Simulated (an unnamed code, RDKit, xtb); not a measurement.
# C5H8NOP: ranking a sample of isomers

Which of a sample of isomers of C5H8NOP is the most stable in the gas at 298.15 K, and what are its properties? The sample is small against all isomers, and the most stable one of this formula need not be in it.

Plan: many cheap relaxations first (GFN2-xTB), then density-functional screening, relaxation at PBE-D3(BJ)/def2-SVP, vibrations (at GFN2-xTB) and a final energy. The numbers are computed, not measured.

### 1 Drawing up candidates

Isomers were taken from a list of plausible structures; this is a sample, not all of them. That gives 5 candidates.

| label | SMILES | spin |
| --- | --- | --- |
| c126 | COc1[nH]c(C)cp1 | singlet |
| c266 | C[P@](N)c1ccoc1 | singlet |
| c404 | CC(=O)[P@](C)CC#N | singlet |
| c512 | C=C(C)[P@H](=O)CC#N | singlet |
| c984 | CN(C)c1cocp1 | singlet |

Candidates are built by distance geometry, with a force field where one applies, in up to four conformers (letters a to d).

### 2 First filter: tight binding

All 14 starts are relaxed the same way. One of them, c984a (taken from a list of plausible isomers, embedded by distance geometry and MMFF94), in full:

File start.xyz:

```xyz
16
c984a
C     -0.760034    -1.479944     0.842657
C     -1.398546     0.877131     1.265084
C     -0.897880     0.107299    -1.006425
C     -0.611556    -0.881630    -2.006854
C     -1.111630     0.834642    -3.361824
N     -0.863071    -0.129576     0.337082
O     -0.703789    -0.491523    -3.306434
P     -1.342799     1.721403    -1.808107
H     -1.652813    -2.047730     0.662941
H     -0.573079    -1.484174     1.910903
H      0.087887    -2.056154     0.424358
H     -0.950996     1.890317     1.082014
H     -1.228367     0.566734     2.306114
H     -2.496767     0.909347     1.153179
H     -0.345570    -1.932691    -1.943858
H     -1.189355     1.228045    -4.393580
```

The run is started by

```
$ xtb start.xyz --gfn 2 --opt
```

Output, cut to the lines that bear on the results:

```text
* xtb version 6.7.1
[...]
          :  # basis functions                  46          :
[...]
          :  # electrons                        44          :
[...]
          :  Hamiltonian                  GFN2-xTB          :
[...]
          :  net charge                          0          :
          :  unpaired electrons                  0          :
[...]
   *** convergence criteria satisfied after 12 iterations ***
[...]
   *** GEOMETRY OPTIMIZATION CONVERGED AFTER 15 ITERATIONS ***
[...]
   *** convergence criteria satisfied after 3 iterations ***
[...]
         ::                     SUMMARY                     ::
         :::::::::::::::::::::::::::::::::::::::::::::::::::::
         :: total energy             -24.270089627637 Eh    ::
         :: gradient norm              0.000305760781 Eh/a0 ::
         :: HOMO-LUMO gap              2.889017679720 eV    ::
         ::.................................................::
         :: SCC energy               -24.555168958898 Eh    ::
         :: -> isotropic ES            0.010548723708 Eh    ::
         :: -> anisotropic ES          0.002233129327 Eh    ::
         :: -> anisotropic XC          0.009583506302 Eh    ::
         :: -> dispersion             -0.013133134924 Eh    ::
         :: repulsion energy           0.285079331261 Eh    ::
         :: add. restraining           0.000000000000 Eh    ::
         :: total charge              -0.000000000000 e     ::
         :::::::::::::::::::::::::::::::::::::::::::::::::::::
[...]
        22        2.0000           -0.3486513              -9.4873 (HOMO)
        23                         -0.2424818              -6.5983 (LUMO)
[...]
     #   Z          covCN         q      C6AA      α(0)
     1   6          3.704    -0.042    21.486     6.627
     2   6          3.710    -0.040    21.439     6.617
     3   6          2.865     0.020    27.564     8.606
     4   6          3.168     0.037    26.822     8.462
     5   6          2.855     0.058    26.684     8.467
     6   7          2.764    -0.111    23.416     7.187
     7   8          1.790    -0.173    16.903     5.552
     8  15          2.244    -0.110   183.110    25.461
     9   1          0.923     0.030     2.583     2.514
    10   1          0.925     0.052     2.300     2.372
    11   1          0.925     0.048     2.348     2.396
    12   1          0.924     0.070     2.080     2.256
    13   1          0.925     0.047     2.352     2.399
    14   1          0.923     0.033     2.539     2.492
[...]
molecular dipole:
                 x           y           z       tot (Debye)
 q only:       -0.043      -0.202       0.823
   full:       -0.100      -0.647       0.651       2.346
molecular quadrupole (traceless):
[...]
          | TOTAL ENERGY              -24.270089627637 Eh   |
          | GRADIENT NORM               0.000305760781 Eh/α |
          | HOMO-LUMO GAP               2.889017679720 eV   |
           -------------------------------------------------
[...]
```

### 3 What the search left

14 of the 14 relaxations converged. 14 distinct structures remain:

| label | start | SMILES after | spin | energy (kcal/mol) |
| --- | --- | --- | --- | --- |
| c126a | drawn | COc1[nH]c(C)cp1 | singlet | 0.0 |
| c126b | drawn | COc1[nH]c(C)cp1 | singlet | 4.7 |
| c266c | drawn | C[P@](N)c1ccoc1 | singlet | 5.3 |
| c266a | drawn | C[P@](N)c1ccoc1 | singlet | 5.4 |
| c266b | drawn | C[P@](N)c1ccoc1 | singlet | 5.6 |
| c512a | drawn | C=C(C)[P@H](=O)CC#N | singlet | 8.5 |
| c512b | drawn | C=C(C)[P@H](=O)CC#N | singlet | 9.4 |
| c984a | drawn | CN(C)c1cocp1 | singlet | 9.9 |
| c512c | drawn | C=C(C)[P@H](=O)CC#N | singlet | 9.9 |
| c512d | drawn | C=C(C)[P@H](=O)CC#N | singlet | 10.3 |
| c404c | drawn | CC(=O)[P@](C)CC#N | singlet | 33.6 |
| c404d | drawn | CC(=O)[P@](C)CC#N | singlet | 33.6 |
| c404b | drawn | CC(=O)[P@](C)CC#N | singlet | 34.1 |
| c404a | drawn | CC(=O)[P@](C)CC#N | singlet | 34.4 |

### 4 Screening with a density functional

A choice of the minima (the low ones first, few conformers of a pattern, up to a cap) and the lowest that fell apart get a single point at r2SCAN-D4/def2-SVP on the tight-binding geometry, and one at HF/STO-3G for comparison. The lowest singlets are also tried as triplets at the same geometry (label ending in t). Within 30 kcal/mol but not screened, among others: c266b, c512c, c512d. The first, c126a:

File input.yaml:

```yaml
crystal:
  periodic: [false, false, false]
  atoms:
    - {symbol: C, position_ang: [0.434966, 2.845925, -2.208581]}
    - {symbol: C, position_ang: [-0.308638, 1.030312, -0.973656]}
    - {symbol: C, position_ang: [-1.127395, -0.684772, 0.287926]}
    - {symbol: C, position_ang: [-1.104894, -2.093062, 0.774324]}
    - {symbol: C, position_ang: [-1.988739, 0.314727, 0.614959]}
    - {symbol: "N", position_ang: [-0.183362, -0.266807, -0.609920]}
    - {symbol: O, position_ang: [0.604313, 1.493263, -1.862406]}
    - {symbol: P, position_ang: [-1.632766, 1.834952, -0.209077]}
    - {symbol: H, position_ang: [1.229168, 3.088259, -2.911533]}
    - {symbol: H, position_ang: [0.507168, 3.484062, -1.321616]}
    - {symbol: H, position_ang: [-0.543548, 3.006610, -2.673414]}
    - {symbol: H, position_ang: [0.546507, -0.857126, -0.979241]}
    - {symbol: H, position_ang: [-0.167016, -2.308720, 1.287057]}
    - {symbol: H, position_ang: [-1.924894, -2.257524, 1.466767]}
    - {symbol: H, position_ang: [-1.205941, -2.789981, -0.058139]}
    - {symbol: H, position_ang: [-2.806358, 0.203784, 1.303273]}
basis:
  gaussian: {orbitals: def2-SVP}
hamiltonian: {xc: r2scan, dispersion: d4}
scf: {lower_state_search: off}
total_charge: 0
```

The run is started by

```
$ dft run input.yaml --threads 4 --pin off --max-ram 7830MiB --events-out events.jsonl --progress --plain --runs-dir runs
```

Output, cut to the lines that bear on the results:

```text
Warning: RAYON_NUM_THREADS=4 ignored (pool sized by the plan → 4); use --threads N
Functional definition: r2SCAN
  name "r2SCAN"
[...]
1776 factors; their error is unknown
[...]
mean field -18125.71681844 eV, -666.1078070257 hartree, gradient 8.2e-6 eV, S^2 0.000000; 0 other end points of the search recorded, 0 dependent functions left out
reference -18125.71683012 eV, -666.1078074547 hartree; 34, 34 occupied and 122, 122 virtual orbitals, 1776 factors
Total energy: -18125.83308559 eV, -666.1120797646 hartree
Checks for a lower state left out: stability, starts, cluster_reference, orbital_swaps, neighbouring_geometries, increment
```

It took 2.4 s on 4 threads of Arm Neoverse V1, shared host; peak memory 0.22 GiB.

Relative energies in kcal/mol, each column from its lowest structure that stays in one piece:

```
 label               SMILES     spin  GFN2-xTB  HF/STO-3G  r2SCAN-D4/def2-SVP
 c126a      COc1[nH]c(C)cp1  singlet       0.0        0.0                 0.0
 c266c      C[P@](N)c1ccoc1  singlet       5.3        0.7                 6.0
 c266a      C[P@](N)c1ccoc1  singlet       5.4        0.7                 6.4
 c126b      COc1[nH]c(C)cp1  singlet       4.7        4.7                 6.8
 c512a  C=C(C)[P@H](=O)CC#N  singlet       8.5      103.5                17.4
 c512b  C=C(C)[P@H](=O)CC#N  singlet       9.4      103.3                17.9
 c984a         CN(C)c1cocp1  singlet       9.9       15.2                20.9
c126at      COc1[nH]c(C)cp1  triplet         –          –                84.4
c266ct      C[P@](N)c1ccoc1  triplet         –          –                96.7
```

### 5 Refinement at PBE-D3(BJ)/def2-SVP

3 candidates are relaxed at PBE-D3(BJ)/def2-SVP (chosen among the lowest in one piece, one conformer a pattern). The first, c126a:

File input.yaml:

```yaml
crystal:
  periodic: [false, false, false]
  atoms:
    - symbol: C
      position_ang: [0.434966, 2.845925, -2.208581]
    - symbol: C
      position_ang: [-0.308638, 1.030312, -0.973656]
    - symbol: C
      position_ang: [-1.127395, -0.684772, 0.287926]
    - symbol: C
      position_ang: [-1.104894, -2.093062, 0.774324]
    - symbol: C
      position_ang: [-1.988739, 0.314727, 0.614959]
    - symbol: N
      position_ang: [-0.183362, -0.266807, -0.609920]
    - symbol: O
      position_ang: [0.604313, 1.493263, -1.862406]
    - symbol: P
      position_ang: [-1.632766, 1.834952, -0.209077]
    - symbol: H
      position_ang: [1.229168, 3.088259, -2.911533]
    - symbol: H
      position_ang: [0.507168, 3.484062, -1.321616]
    - symbol: H
      position_ang: [-0.543548, 3.006610, -2.673414]
    - symbol: H
      position_ang: [0.546507, -0.857126, -0.979241]
    - symbol: H
      position_ang: [-0.167016, -2.308720, 1.287057]
    - symbol: H
      position_ang: [-1.924894, -2.257524, 1.466767]
    - symbol: H
      position_ang: [-1.205941, -2.789981, -0.058139]
    - symbol: H
      position_ang: [-2.806358, 0.203784, 1.303273]
basis:
  gaussian: {orbitals: def2-SVP}
hamiltonian: {xc: pbe, dispersion: d3bj}
scf: {lower_state_search: off}
relax: {f_tol: 0.006}
```

The run is started by

```
$ dft run input.yaml --threads 4 --pin off --max-ram 7830MiB --events-out events.jsonl --progress --plain --runs-dir runs
```

Output, cut to the lines that bear on the results:

```text
Warning: RAYON_NUM_THREADS=4 ignored (pool sized by the plan → 4); use --threads N
[...]
Functional definition: PBE
  name "PBE"
[...]
1776 factors; their error is unknown
[...]
mean field -18116.35755248 eV, -665.7638603456 hartree, gradient 7.4e-6 eV, S^2 0.000000; 0 other end points of the search recorded, 0 dependent functions left out
[...]
reference -18116.35759288 eV, -665.7638618301 hartree; 34, 34 occupied and 122, 122 virtual orbitals, 1776 factors
relax step   1: F+E_penalty+E_count = -18116.78721106 eV  Δ(F+E_penalty+E_count) = +0.000e0 eV  max|allowed force component| = 1.123e0 eV/Å  Δτ_max = 0.0000 Å  (22 SCF iters, accepted)
[...]
relax step   5: F+E_penalty+E_count = -18116.91215437 eV  Δ(F+E_penalty+E_count) = -3.122e-4 eV  max|allowed force component| = 9.624e-3 eV/Å  Δτ_max = 0.0074 Å  (24 SCF iters, accepted)
[...]
Atom 7 at    -1.675566     1.872079    -0.193116 Å, force    -0.000867     0.000863     0.000855 eV/Å
Atom 8 at     1.269731     3.085833    -2.952074 Å, force     0.000501     0.000894    -0.000797 eV/Å
Atom 9 at     0.545955     3.532399    -1.346824 Å, force     0.000219     0.000126    -0.000133 eV/Å
Atom 10 at    -0.530334     3.045361    -2.710823 Å, force     0.000038     0.000040    -0.000119 eV/Å
Atom 11 at     0.557320    -0.839615    -0.987615 Å, force    -0.000461     0.002231    -0.000390 eV/Å
Atom 12 at    -0.150270    -2.357828     1.303890 Å, force     0.000136    -0.000285    -0.000201 eV/Å
Atom 13 at    -1.928372    -2.295450     1.490018 Å, force     0.000122    -0.000347     0.000421 eV/Å
Atom 14 at    -1.211494    -2.843795    -0.054512 Å, force    -0.000285    -0.000249     0.000071 eV/Å
Atom 15 at    -2.844108     0.169912     1.338400 Å, force     0.000041     0.001188    -0.000764 eV/Å
Dipole moment:     0.405321    -0.362736    -0.190172 e Å
Checks for a lower state left out: stability, starts, cluster_reference, orbital_swaps, neighbouring_geometries, increment
```

It took 11 s on 4 threads of Arm Neoverse V1, shared host; peak memory 0.22 GiB.

Energy change by step (eV): 0.0000, -0.1080, -0.1246, -0.1246, -0.1249, -0.1250.

After the run. Bond lengths: C3–C4 1.497 Å, C3–C5 1.381 Å, C2–N6 1.367 Å, C3–N6 1.389 Å, C1–O7 1.420 Å, C2–O7 1.350 Å, C2–P8 1.764 Å, C5–P8 1.794 Å, C1–H9 1.105 Å, C1–H10 1.113 Å, C1–H11 1.113 Å, N6–H12 1.023 Å, C4–H13 1.112 Å, C4–H14 1.106 Å, C4–H15 1.112 Å, C5–H16 1.098 Å. Some angles: C4–C3–C5 129.5°, C4–C3–N6 119.7°, C5–C3–N6 110.8°, C3–C5–P8 114.0°, C2–N6–C3 114.7°, N6–C2–O7 115.2°, N6–C2–P8 113.4°, O7–C2–P8 131.4°, C1–O7–C2 114.9°, C2–P8–C5 87.1°.

### 6 The relaxed candidates

```csv
label,spin,r2SCAN-D4/def2-SVP (kcal/mol),"PBE-D3(BJ)/def2-SVP, relaxed (kcal/mol)",time
c126a,singlet,0.0,0.0,11 s
c266c,singlet,6.0,5.8,14 s
c512a,singlet,17.4,17.1,29 s
```

c126a: Bond lengths: C3–C4 1.497 Å, C3–C5 1.381 Å, C2–N6 1.367 Å, C3–N6 1.389 Å, C1–O7 1.420 Å, C2–O7 1.350 Å, C2–P8 1.764 Å, C5–P8 1.794 Å, C1–H9 1.105 Å, C1–H10 1.113 Å, C1–H11 1.113 Å, N6–H12 1.023 Å, C4–H13 1.112 Å, C4–H14 1.106 Å, C4–H15 1.112 Å, C5–H16 1.098 Å. Some angles: C4–C3–C5 129.5°, C4–C3–N6 119.7°, C5–C3–N6 110.8°, C3–C5–P8 114.0°, C2–N6–C3 114.7°, N6–C2–O7 115.2°, N6–C2–P8 113.4°, O7–C2–P8 131.4°, C1–O7–C2 114.9°, C2–P8–C5 87.1°.

c266c: Bond lengths: C2–C3 1.445 Å, C3–C4 1.374 Å, C2–C5 1.380 Å, C4–O7 1.363 Å, C5–O7 1.366 Å, C1–P8 1.872 Å, C2–P8 1.828 Å, N6–P8 1.732 Å, C1–H9 1.110 Å, C1–H10 1.109 Å, C1–H11 1.110 Å, N6–H12 1.028 Å, N6–H13 1.023 Å, C3–H14 1.096 Å, C4–H15 1.095 Å, C5–H16 1.094 Å. Some angles: C2–C3–C4 106.3°, C3–C2–C5 105.2°, C3–C2–P8 128.3°, C5–C2–P8 126.3°, C3–C4–O7 110.5°, C2–C5–O7 110.8°, C4–O7–C5 107.0°, C1–P8–C2 98.3°, C1–P8–N6 104.5°, C2–P8–N6 98.2°.

c512a: Bond lengths: C1–C2 1.349 Å, C2–C3 1.504 Å, C4–C5 1.450 Å, C5–N6 1.173 Å, C2–P8 1.830 Å, C4–P8 1.880 Å, O7–P8 1.510 Å, C1–H9 1.103 Å, C1–H10 1.102 Å, C3–H11 1.110 Å, C3–H12 1.108 Å, C3–H13 1.110 Å, P8–H14 1.443 Å, C4–H15 1.110 Å, C4–H16 1.110 Å. Some angles: C1–C2–C3 125.9°, C1–C2–P8 114.0°, C3–C2–P8 120.1°, C4–C5–N6 176.7°, C5–C4–P8 115.1°, C2–P8–C4 106.5°, C2–P8–O7 115.8°, C4–P8–O7 110.9°, C2–C1–H9 121.2°, C2–C1–H10 120.3°.

### 7 Harmonic analysis of the finalists

The lowest few in one piece go on as finalists. In this search the thermal terms come from GFN2-xTB at its own nearest minimum. The first, c126a:

File start.xyz:

```xyz
16
c126a
C      0.459212     2.865228    -2.233741
C     -0.318765     1.058393    -0.973812
C     -1.138835    -0.698250     0.301638
C     -1.100655    -2.116534     0.779350
C     -2.015924     0.315617     0.632033
N     -0.189044    -0.252293    -0.607971
O      0.599720     1.502844    -1.858120
P     -1.675566     1.872079    -0.193116
H      1.269731     3.085833    -2.952074
H      0.545955     3.532399    -1.346824
H     -0.530334     3.045361    -2.710823
H      0.557320    -0.839615    -0.987615
H     -0.150270    -2.357828     1.303890
H     -1.928372    -2.295450     1.490018
H     -1.211494    -2.843795    -0.054512
H     -2.844108     0.169912     1.338400
```

The run is started by

```
$ xtb start.xyz --gfn 2 --ohess tight
```

Output, cut to the lines that bear on the results:

```text
* xtb version 6.7.1
[...]
          :  # basis functions                  46          :
[...]
          :  # electrons                        44          :
[...]
          :  Hamiltonian                  GFN2-xTB          :
[...]
          :  net charge                          0          :
          :  unpaired electrons                  0          :
[...]
   *** convergence criteria satisfied after 12 iterations ***
[...]
   *** GEOMETRY OPTIMIZATION CONVERGED AFTER 7 ITERATIONS ***
[...]
   *** convergence criteria satisfied after 3 iterations ***
[...]
         ::                     SUMMARY                     ::
         :::::::::::::::::::::::::::::::::::::::::::::::::::::
         :: total energy             -24.285837451161 Eh    ::
         :: gradient norm              0.000106767177 Eh/a0 ::
         :: HOMO-LUMO gap              3.528697689960 eV    ::
         ::.................................................::
         :: SCC energy               -24.585123162442 Eh    ::
         :: -> isotropic ES            0.020871884823 Eh    ::
         :: -> anisotropic ES          0.001369239410 Eh    ::
         :: -> anisotropic XC          0.007696928182 Eh    ::
         :: -> dispersion             -0.012442428574 Eh    ::
         :: repulsion energy           0.299285711281 Eh    ::
         :: add. restraining           0.000000000000 Eh    ::
         :: total charge               0.000000000000 e     ::
         :::::::::::::::::::::::::::::::::::::::::::::::::::::
[...]
        22        2.0000           -0.3463561              -9.4248 (HOMO)
        23                         -0.2166789              -5.8961 (LUMO)
[...]
molecular dipole:
                 x           y           z       tot (Debye)
 q only:        0.465      -0.453      -0.205
   full:        0.735      -0.890      -0.262       3.010
molecular quadrupole (traceless):
[...]
          | TOTAL ENERGY              -24.285837451165 Eh   |
          | TOTAL ENTHALPY            -24.152375841190 Eh   |
          | TOTAL FREE ENERGY         -24.195762794710 Eh   |
          | GRADIENT NORM               0.000106629881 Eh/α |
[...]
```

### 8 Thermal terms of the finalists

As xtb prints them, at 298.15 K, with its own treatment of low modes:

```csv
label,SMILES,spin,lowest mode (cm⁻¹),zero-point (kcal/mol),G − E (kcal/mol)
c126a,COc1[nH]c(C)cp1,singlet,92,77.6,56.5
c266c,C[P@](N)c1ccoc1,singlet,42,76.2,55.1
c512a,C=C(C)[P@H](=O)CC#N,singlet,13,74.0,51.7
```

### 9 The final energy

Single points at CCSD(T)/def2-SVP + MP2/def2-TZVPP - MP2/def2-SVP on the refined geometries decide the order.

c126a, CCSD(T)/def2-SVP:

File input.yaml:

```yaml
crystal:
  periodic: [false, false, false]
  atoms:
    - {symbol: C, position_ang: [0.459212, 2.865228, -2.233741]}
    - {symbol: C, position_ang: [-0.318765, 1.058393, -0.973812]}
    - {symbol: C, position_ang: [-1.138835, -0.698250, 0.301638]}
    - {symbol: C, position_ang: [-1.100655, -2.116534, 0.779350]}
    - {symbol: C, position_ang: [-2.015924, 0.315617, 0.632033]}
    - {symbol: N, position_ang: [-0.189044, -0.252293, -0.607971]}
    - {symbol: O, position_ang: [0.599720, 1.502844, -1.858120]}
    - {symbol: P, position_ang: [-1.675566, 1.872079, -0.193116]}
    - {symbol: H, position_ang: [1.269731, 3.085833, -2.952074]}
    - {symbol: H, position_ang: [0.545955, 3.532399, -1.346824]}
    - {symbol: H, position_ang: [-0.530334, 3.045361, -2.710823]}
    - {symbol: H, position_ang: [0.557320, -0.839615, -0.987615]}
    - {symbol: H, position_ang: [-0.150270, -2.357828, 1.303890]}
    - {symbol: H, position_ang: [-1.928372, -2.295450, 1.490018]}
    - {symbol: H, position_ang: [-1.211494, -2.843795, -0.054512]}
    - {symbol: H, position_ang: [-2.844108, 0.169912, 1.338400]}
basis:
  gaussian: {orbitals: def2-SVP}
total_charge: 0
correlation: {method: ccsd_t, frozen_orbitals: {C: 1, O: 1, "N": 1, H: 0, P: 5}}
```

The run is started by

```
$ dft run input.yaml --threads 4 --pin off --max-ram 7830MiB --events-out events.jsonl --progress --plain --runs-dir runs
```

Output, cut to the lines that bear on the results:

```text
Warning: RAYON_NUM_THREADS=4 ignored (pool sized by the plan → 4); use --threads N
Functional definition: HF
  name "HF"
[...]
1585 factors; integrals over basis functions are off by at most 1.1e-3 eV
[...]
mean field -18059.39580511 eV, -663.6705547397 hartree, gradient 2.4e-6 eV, S^2 0.000000; 0 other end points of the search recorded, 0 dependent functions left out
12 core orbitals not correlated: weight in the atoms' cores, before any rotation towards them, 1.000 or more for the frozen orbitals, at most 0.000 for the correlated occupied ones
reference -18059.39580511 eV, -663.6705547397 hartree; 22, 22 occupied and 122, 122 virtual orbitals, 1585 factors
second order -31.11761802 eV of doubles, -0.00000000 eV of singles
cycle   1  -31.55063953 eV  change   -4.3e-1 eV  update   1.4e-1
[...]
cycle  10  -32.65432313 eV  change    8.0e-6 eV  update   2.1e-5
perturbative correction -1.28058792 eV, -0.0470607380 hartree
Total energy: -18093.33071616 eV, -664.9176397190 hartree
```

Wall time 53 s (4 threads of Arm Neoverse V1, shared host); peak memory 1.6 GiB.

(Continued in part 2 of 2.)
